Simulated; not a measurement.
# AgCl6: from a guess to a relaxed structure, part 3 of 4

The task: take a trial cell of AgCl6 to zero force and stress.

DFT PBE, scalar-relativistic, plane waves, PAW. Earlier steps stand in the parts before.

## 5. Spin check on a coarse mesh

Contents of input.yaml:

```yaml
crystal:
  lattice:
    - [7.2457480229, 0.0, 0.0]
    - [0.0, 7.2457480229, 0.0]
    - [0.0, 0.0, 7.2457480229]
  atoms:
    - { symbol: Ag, position: [0.0, 0.0, 0.0], spin: 1.0 }
    - { symbol: Cl, position: [0.1418436307, 0.5, 0.5] }
    - { symbol: Cl, position: [0.5, 0.1418436307, 0.5] }
    - { symbol: Cl, position: [0.8581563693, 0.5, 0.5] }
    - { symbol: Cl, position: [0.5, 0.8581563693, 0.5] }
    - { symbol: Cl, position: [0.5, 0.5, 0.1418436307] }
    - { symbol: Cl, position: [0.5, 0.5, 0.8581563693] }
basis:
  ecutwfc: 420
kpoints:
  mp_grid: { grid: [4, 4, 4] }
hamiltonian:
  xc: pbe
scf:
  occupations: { method: gaussian, width: 0.1 }
  lower_state_search: "off"
output:
  forces: true
  stress: true
  eigenvalues: true
  populations: true
magnetization:
  spin_polarized: true
```

On the command line:

```bash
$ dft run input.yaml --threads 1 --pin off --max-ram 2048MiB --backend cpu --events-out ev --progress --plain --runs-dir out
```

Output, shortened:

```text
[...]
SCF converged after 18 iterations
Magnetization: 0.6703 μB (30.8352 up, 30.1648 down)
Absolute magnetization: 0.7076 μB (∫|ρ↑−ρ↓|, with the PAW one-centre terms)
Spin contamination: 0.0312 ħ² per cell (⟨S²⟩ above its minimum at these occupations)
[...]
Free energy (F): -14064.837898 eV
[...]
E sigma→0 (E₀):  -14064.820869 eV
Entropy (-TS):   -0.034058 eV (-4.865 meV/atom)
Fermi energy:    -0.792377 eV
[...]
        0.000000       0.000000      -0.015037
  P = ⅓ Tr σ = -0.0150 GPa (-0.150 kbar)
--- Band table (eV; the first three rows and the last of 20) ---
[...]
--- Löwdin populations: 7 sites ---
  site symbol       q [e]    m [muB]
     0     Ag     18.6713     0.6653
     1     Cl      7.0132     0.0007
     2     Cl      7.0132     0.0007
     3     Cl      7.0132     0.0007
     4     Cl      7.0132     0.0007
     5     Cl      7.0132     0.0007
     6     Cl      7.0132     0.0007
  spilling = 0.004090 (of n_electrons = 61.000000)
```

Run time: 28 s. Hardware: 1 thread of Arm Neoverse V2, shared host; peak memory 0.67 GiB.

Per atom:

```tsv
atom	moment in the atom's sphere (μB)	Löwdin electrons
Ag1	0.59	18.67
Cl2	0.00	7.01
Cl3	0.00	7.01
Cl4	0.00	7.01
Cl5	0.00	7.01
Cl6	0.00	7.01
Cl7	0.00	7.01
```

The Löwdin counts miss 0.25 of the 61 electrons, which the atomic orbitals do not span, so they are no charges.

The same cell is solved with trial moments on Ag. The largest site moment that stays is 0.59 μB and the cell's total 0.67 μB. The workflow keeps spin only above 0.25 μB on a site, so spin is kept from here on.

[end of part 3 of 4]
